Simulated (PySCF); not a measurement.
# Hg4O4: how settings move a single point, part 2 of 2

Which settings matter for Hg4O4? Each run alters one on purpose. The structure is generated, not taken from experiment.

PySCF 2.14.0; TPSS, Hg def2-SVP with ECP60, O def2-SVP; scalar-relativistic core potentials, no spin–orbit coupling. Earlier steps stand in the parts before.

## 5. Try 4

run.py (the lines that set the calculation) reads:

```python
mol = gto.M(atom='''
Hg     1.11136     1.11136     1.11136
Hg     1.11136    -1.11136    -1.11136
Hg    -1.11136     1.11136    -1.11136
Hg    -1.11136    -1.11136     1.11136
O      1.19371     1.19371    -1.19371
O      1.19371    -1.19371     1.19371
O     -1.19371     1.19371     1.19371
O     -1.19371    -1.19371    -1.19371''',
    basis={'Hg': 'def2-SVP', 'O': 'def2-SVP'},
    ecp={'Hg': 'def2-SVP'},
    charge=0, spin=0)
mf = dft.RKS(mol, xc='TPSS')
mf.grids.atom_grid = (50, 194)
mf = mf.density_fit()  # fitting sets: Hg def2-universal-JKFIT, O def2-universal-JKFIT
mf.conv_tol = 1e-08; mf.max_cycle = 55
mf.kernel(dm0)  # dm0: smeared density
```

Run with:

```bash
$ OMP_NUM_THREADS=4 python run.py
```

Standard output:

```text
init E= -914.028578819606
  HOMO = -0.243684021449832  LUMO = -0.201909529911685  gap/eV = 1.13674
cycle= 1 E= -914.148063889549  delta_E= -0.119  |g|= 0.441  |ddm|= 1.79
  HOMO = -0.127851483096881  LUMO = -0.124046194119527  gap/eV = 0.10355
cycle= 2 E= -912.648695164477  delta_E=  1.5  |g|= 2.42  |ddm|=  3.7
  HOMO = -0.17155854548896  LUMO = -0.169944890157161  gap/eV = 0.04391
cycle= 3 E= -913.459597689369  delta_E= -0.811  |g|= 1.72  |ddm|= 3.16
  HOMO = -0.199779848262891  LUMO = -0.183104421687498  gap/eV = 0.45376
cycle= 4 E= -914.089110867283  delta_E= -0.63  |g|= 0.659  |ddm|= 2.12
  HOMO = -0.206492093527704  LUMO = -0.184669857034866  gap/eV = 0.59381
cycle= 5 E= -914.171358495685  delta_E= -0.0822  |g|= 0.305  |ddm|= 1.11
  HOMO = -0.206463130729847  LUMO = -0.184491070425558  gap/eV = 0.59789
cycle= 6 E= -914.180356038851  delta_E= -0.009  |g|= 0.236  |ddm|= 0.493
  HOMO = -0.207515777481227  LUMO = -0.184409968718807  gap/eV = 0.62874
cycle= 7 E= -914.189592510065  delta_E= -0.00924  |g|= 0.13  |ddm|=  0.4
  HOMO = -0.208505229449398  LUMO = -0.183837255501313  gap/eV = 0.67125
cycle= 8 E= -914.193349045758  delta_E= -0.00376  |g|= 0.0318  |ddm|= 0.186
  HOMO = -0.208786759499064  LUMO = -0.183968737071144  gap/eV = 0.67533
cycle= 9 E= -914.193550132749  delta_E= -0.000201  |g|= 0.011  |ddm|= 0.033
  HOMO = -0.208993876570356  LUMO = -0.184006805287044  gap/eV = 0.67993
cycle= 10 E= -914.19357218992  delta_E= -2.21e-05  |g|= 0.00498  |ddm|= 0.0109
  HOMO = -0.209051833533362  LUMO = -0.184008154897231  gap/eV = 0.68147
cycle= 11 E= -914.193578055722  delta_E= -5.87e-06  |g|= 0.00118  |ddm|= 0.00755
  HOMO = -0.209058275188663  LUMO = -0.184002618825758  gap/eV = 0.68180
cycle= 12 E= -914.193578289009  delta_E= -2.33e-07  |g|= 0.000698  |ddm|= 0.000953
  HOMO = -0.209078650376843  LUMO = -0.18400840098175  gap/eV = 0.68220
cycle= 13 E= -914.193578380616  delta_E= -9.16e-08  |g|= 0.000352  |ddm|= 0.00116
  HOMO = -0.209073619089048  LUMO = -0.184005976825077  gap/eV = 0.68213
cycle= 14 E= -914.193578410204  delta_E= -2.96e-08  |g|= 6.07e-05  |ddm|= 0.000543
  HOMO = -0.209073731780079  LUMO = -0.184005622543232  gap/eV = 0.68214
cycle= 15 E= -914.193578410998  delta_E= -7.94e-10  |g|= 1.78e-05  |ddm|= 8.41e-05
  HOMO = -0.209073518194341  LUMO = -0.184006670139027  gap/eV = 0.68210
Extra cycle  E= -914.193578403333  delta_E= 7.67e-09  |g|= 0.000179  |ddm|= 0.000236
converged SCF energy = -914.193578403333
```

Wall time 16 s (4 threads of Intel Xeon 6975P-C (Granite Rapids), shared host).

Changed: the starting guess (smeared density). It converges in 15 cycles, at the sound run's energy within 0.001 eV, with a largest force component of 0.00 eV/Å. The result survives the change.

## 6. Try 5

Edit run.py (the lines that set the calculation) of step 5 so:

```diff
@@ -13,5 +13,5 @@
 mf = dft.RKS(mol, xc='TPSS')
-mf.grids.atom_grid = (50, 194)
+mf.grids.atom_grid = (30, 86)
 mf = mf.density_fit()  # fitting sets: Hg def2-universal-JKFIT, O def2-universal-JKFIT
 mf.conv_tol = 1e-08; mf.max_cycle = 55
-mf.kernel(dm0)  # dm0: smeared density
+mf.kernel(dm0)  # dm0: free metal ions and neutral atoms
```

Run with:

```bash
$ OMP_NUM_THREADS=4 python run.py
```

Standard output:

```text
init E= -947.655864512897
  HOMO = 0.0697911765393039  LUMO = 0.100917839678207  gap/eV = 0.84700
cycle= 1 E= -878.443435713458  delta_E= 69.2  |g|= 8.38  |ddm|= 24.1
cycle= 2 E= -827.930134027611  delta_E= 50.5  |g|=   17  |ddm|= 29.7
  HOMO = -1.05844657604311  LUMO = -0.997535521932935  gap/eV = 1.65747
cycle= 3 E= -899.643585840679  delta_E= -71.7  |g|=  7.6  |ddm|= 18.9
  HOMO = -0.485204565244426  LUMO = -0.417495484052491  gap/eV = 1.84246
cycle= 4 E= -911.723684876709  delta_E= -12.1  |g|= 3.05  |ddm|= 4.99
  HOMO = -0.297187260151485  LUMO = -0.26413915506155  gap/eV = 0.89928
cycle= 5 E= -913.836041735591  delta_E= -2.11  |g|=  1.3  |ddm|= 4.53
  HOMO = -0.199740095602115  LUMO = -0.189107755230074  gap/eV = 0.28932
cycle= 6 E= -913.56869909362  delta_E= 0.267  |g|= 1.59  |ddm|= 3.04
  HOMO = -0.178027877852553  LUMO = -0.163598957723787  gap/eV = 0.39263
cycle= 7 E= -912.448424055866  delta_E= 1.12  |g|= 2.63  |ddm|= 3.58
  HOMO = -0.201936283671998  LUMO = -0.175646132014702  gap/eV = 0.71539
cycle= 8 E= -913.502720164807  delta_E= -1.05  |g|= 1.69  |ddm|= 2.87
  HOMO = -0.211209887077147  LUMO = -0.18371533263111  gap/eV = 0.74816
cycle= 9 E= -914.087768537751  delta_E= -0.585  |g|= 0.632  |ddm|= 2.25
  HOMO = -0.204688804643181  LUMO = -0.183649265599364  gap/eV = 0.57252
cycle= 10 E= -913.981814337589  delta_E= 0.106  |g|= 0.92  |ddm|= 1.33
  HOMO = -0.210847213606846  LUMO = -0.186253447200013  gap/eV = 0.66923
cycle= 11 E= -914.13563082905  delta_E= -0.154  |g|= 0.441  |ddm|= 1.42
  HOMO = -0.209629375485013  LUMO = -0.184620553592961  gap/eV = 0.68052
cycle= 12 E= -914.178897330331  delta_E= -0.0433  |g|= 0.116  |ddm|= 0.601
  HOMO = -0.208295568818141  LUMO = -0.183715329803846  gap/eV = 0.66886
cycle= 13 E= -914.181270277891  delta_E= -0.00237  |g|= 0.0613  |ddm|= 0.205
  HOMO = -0.209665559498016  LUMO = -0.184208081647988  gap/eV = 0.69273
cycle= 14 E= -914.182076038885  delta_E= -0.000806  |g|= 0.0237  |ddm|= 0.0677
  HOMO = -0.209702252021259  LUMO = -0.184195364680512  gap/eV = 0.69408
cycle= 15 E= -914.182121100755  delta_E= -4.51e-05  |g|= 0.0189  |ddm|= 0.022
  HOMO = -0.209757161519497  LUMO = -0.1841367209162  gap/eV = 0.69717
cycle= 16 E= -914.18217616521  delta_E= -5.51e-05  |g|= 0.0119  |ddm|= 0.014
  HOMO = -0.209908602897902  LUMO = -0.184176929232233  gap/eV = 0.70019
cycle= 17 E= -914.182208373061  delta_E= -3.22e-05  |g|= 0.00166  |ddm|= 0.014
  HOMO = -0.209872377262492  LUMO = -0.184153783353693  gap/eV = 0.69984
cycle= 18 E= -914.182208870645  delta_E= -4.98e-07  |g|= 0.00103  |ddm|= 0.00418
  HOMO = -0.209879115875861  LUMO = -0.184155640564313  gap/eV = 0.69997
cycle= 19 E= -914.182209117488  delta_E= -2.47e-07  |g|= 0.000283  |ddm|= 0.00161
  HOMO = -0.20989147183015  LUMO = -0.184160743911043  gap/eV = 0.70017
cycle= 20 E= -914.18220913504  delta_E= -1.76e-08  |g|= 9.29e-05  |ddm|= 0.000389
  HOMO = -0.209891832518652  LUMO = -0.184159944493704  gap/eV = 0.70020
cycle= 21 E= -914.182209136857  delta_E= -1.82e-09  |g|= 3.58e-05  |ddm|= 0.000138
  HOMO = -0.209886631241887  LUMO = -0.184160169540501  gap/eV = 0.70005
Extra cycle  E= -914.182209087032  delta_E= 4.98e-08  |g|= 0.000457  |ddm|= 0.000592
converged SCF energy = -914.182209087032
```

Wall time 12 s (4 threads of Intel Xeon 6975P-C (Granite Rapids), shared host).

Changed: the integration grid, to (30, 86). It converges in 21 cycles, +0.309 eV from the sound run, with a largest force component of 0.06 eV/Å. The setting is unsound, so these numbers aren't the compound's.

## 7. Try 6

Edit run.py (the lines that set the calculation) of step 6 so:

```diff
@@ -11,7 +11,7 @@
     ecp={'Hg': 'def2-SVP'},
-    charge=0, spin=0)
-mf = dft.RKS(mol, xc='TPSS')
-mf.grids.atom_grid = (30, 86)
+    charge=0, spin=12)
+mf = dft.UKS(mol, xc='TPSS')
+mf.grids.atom_grid = (50, 194)
 mf = mf.density_fit()  # fitting sets: Hg def2-universal-JKFIT, O def2-universal-JKFIT
-mf.conv_tol = 1e-08; mf.max_cycle = 55
+mf.conv_tol = 1e-08; mf.max_cycle = 58
 mf.kernel(dm0)  # dm0: free metal ions and neutral atoms
```

Run with:

```bash
$ OMP_NUM_THREADS=4 python run.py
```

Standard output:

```text
init E= -948.480556798842
cycle= 1 E= -882.086272677499  delta_E= 66.4  |g|= 5.63  |ddm|= 69.5
cycle= 2 E= -842.337694530714  delta_E= 39.7  |g|= 11.2  |ddm|= 69.1
cycle= 3 E= -894.259666373546  delta_E= -51.9  |g|= 5.51  |ddm|= 11.8
cycle= 4 E= -890.077988026357  delta_E= 4.18  |g|= 5.78  |ddm|= 8.57
cycle= 5 E= -905.353168652388  delta_E= -15.3  |g|= 3.27  |ddm|= 8.38
cycle= 6 E= -896.811212822535  delta_E= 8.54  |g|= 4.69  |ddm|= 8.19
cycle= 7 E= -910.728415354103  delta_E= -13.9  |g|= 2.27  |ddm|= 5.94
cycle= 8 E= -910.31501282461  delta_E= 0.413  |g|= 2.38  |ddm|= 4.03
cycle= 9 E= -912.00053467524  delta_E= -1.69  |g|= 1.67  |ddm|=  3.7
cycle= 10 E= -911.460402334028  delta_E= 0.54  |g|= 1.86  |ddm|= 3.49
cycle= 11 E= -912.907473553667  delta_E= -1.45  |g|= 1.08  |ddm|= 2.62
cycle= 12 E= -912.509333709186  delta_E= 0.398  |g|= 1.35  |ddm|= 2.67
cycle= 13 E= -913.382750166395  delta_E= -0.873  |g|= 0.578  |ddm|= 2.46
cycle= 14 E= -913.330734897537  delta_E= 0.052  |g|= 0.639  |ddm|= 2.08
cycle= 15 E= -913.552590187745  delta_E= -0.222  |g|= 0.175  |ddm|= 1.41
cycle= 16 E= -913.548783692843  delta_E= 0.00381  |g|=  0.2  |ddm|= 0.537
cycle= 17 E= -913.569123613462  delta_E= -0.0203  |g|= 0.0426  |ddm|= 0.335
cycle= 18 E= -913.569395275201  delta_E= -0.000272  |g|= 0.0347  |ddm|= 0.134
cycle= 19 E= -913.569505429187  delta_E= -0.00011  |g|= 0.0318  |ddm|= 0.11
cycle= 20 E= -913.569921646272  delta_E= -0.000416  |g|= 0.0165  |ddm|= 0.0498
cycle= 21 E= -913.570049195064  delta_E= -0.000128  |g|= 0.00851  |ddm|= 0.0375
cycle= 22 E= -913.570052580748  delta_E= -3.39e-06  |g|= 0.00837  |ddm|= 0.0134
cycle= 23 E= -913.570084705962  delta_E= -3.21e-05  |g|= 0.00296  |ddm|= 0.00892
cycle= 24 E= -913.570084723003  delta_E= -1.7e-08  |g|= 0.00324  |ddm|= 0.00958
cycle= 25 E= -913.570088887112  delta_E= -4.16e-06  |g|= 0.0016  |ddm|= 0.0056
cycle= 26 E= -913.570090048598  delta_E= -1.16e-06  |g|= 0.000725  |ddm|= 0.00227
cycle= 27 E= -913.570090396211  delta_E= -3.48e-07  |g|= 0.000484  |ddm|= 0.00238
cycle= 28 E= -913.570090688653  delta_E= -2.92e-07  |g|= 0.000262  |ddm|= 0.00325
cycle= 29 E= -913.570090819355  delta_E= -1.31e-07  |g|= 0.000385  |ddm|= 0.00385
cycle= 30 E= -913.570090894737  delta_E= -7.54e-08  |g|= 0.000389  |ddm|= 0.00232
cycle= 31 E= -913.57009102198  delta_E= -1.27e-07  |g|= 0.000294  |ddm|= 0.00323
cycle= 32 E= -913.570091110498  delta_E= -8.85e-08  |g|= 0.000187  |ddm|= 0.00327
cycle= 33 E= -913.570091125703  delta_E= -1.52e-08  |g|= 0.000288  |ddm|= 0.00248
cycle= 34 E= -913.570091159492  delta_E= -3.38e-08  |g|= 0.000244  |ddm|= 0.00167
cycle= 35 E= -913.570091162496  delta_E= -3e-09  |g|= 0.000376  |ddm|= 0.00422
cycle= 36 E= -913.570091157898  delta_E= 4.6e-09  |g|= 0.000392  |ddm|= 0.00131
cycle= 37 E= -913.570091211131  delta_E= -5.32e-08  |g|= 0.000209  |ddm|= 0.00116
cycle= 38 E= -913.57009125476  delta_E= -4.36e-08  |g|= 0.00022  |ddm|= 0.00408
cycle= 39 E= -913.570091288334  delta_E= -3.36e-08  |g|= 0.000128  |ddm|= 0.00197
cycle= 40 E= -913.570091281317  delta_E= 7.02e-09  |g|= 0.000198  |ddm|= 0.00042
cycle= 41 E= -913.570091289791  delta_E= -8.47e-09  |g|= 0.000205  |ddm|= 0.000846
cycle= 42 E= -913.570091308749  delta_E= -1.9e-08  |g|= 0.000196  |ddm|= 0.00175
cycle= 43 E= -913.570091395338  delta_E= -8.66e-08  |g|= 9.32e-05  |ddm|= 0.00859
cycle= 44 E= -913.570091237737  delta_E= 1.58e-07  |g|= 0.000217  |ddm|= 0.0148
cycle= 45 E= -913.570091284948  delta_E= -4.72e-08  |g|= 0.000198  |ddm|= 0.00415
cycle= 46 E= -913.570091416117  delta_E= -1.31e-07  |g|= 0.000157  |ddm|= 0.0129
cycle= 47 E= -913.570091466677  delta_E= -5.06e-08  |g|= 0.00019  |ddm|= 0.00713
cycle= 48 E= -913.570091470327  delta_E= -3.65e-09  |g|= 0.00016  |ddm|= 0.000508
cycle= 49 E= -913.570091514445  delta_E= -4.41e-08  |g|= 0.000139  |ddm|= 0.00615
cycle= 50 E= -913.570091582135  delta_E= -6.77e-08  |g|= 8.98e-05  |ddm|= 0.0109
cycle= 51 E= -913.57009161625  delta_E= -3.41e-08  |g|= 6.63e-05  |ddm|= 0.00765
cycle= 52 E= -913.570091647528  delta_E= -3.13e-08  |g|= 3.31e-05  |ddm|= 0.0107
cycle= 53 E= -913.570091639542  delta_E= 7.99e-09  |g|= 4.75e-05  |ddm|= 0.00374
Extra cycle  E= -913.570091483169  delta_E= 1.56e-07  |g|= 0.000543  |ddm|= 0.00101
SCF not converged.
```

It took 46 s on 4 threads of Intel Xeon 6975P-C (Granite Rapids), shared host.

Changed: the spin (12 unpaired electrons); the cycle limit is 58. The SCF doesn't converge.

## 8. Results

What follows sums up all 2 parts.

| run | changed | ending | energy change (eV) | cycles | time | usable |
| --- | --- | --- | --- | --- | --- | --- |
| 1 | the SCF threshold | converged | +0.150 | 61 | 45 s | no |
| 2 | the scale of all coordinates | converged | +2.375 | 16 | 13 s | no |
| 3 | the starting guess | converged | 0.000 | 22 | 17 s | yes |
| 4 | the starting guess | converged | 0.000 | 15 | 16 s | yes |
| 5 | the integration grid | converged | +0.309 | 21 | 12 s | no |
| 6 | the spin | not converged | – | 53 | 46 s | no |

2 of 6 altered runs give a usable result. 3 ended normally with numbers unfit to quote.
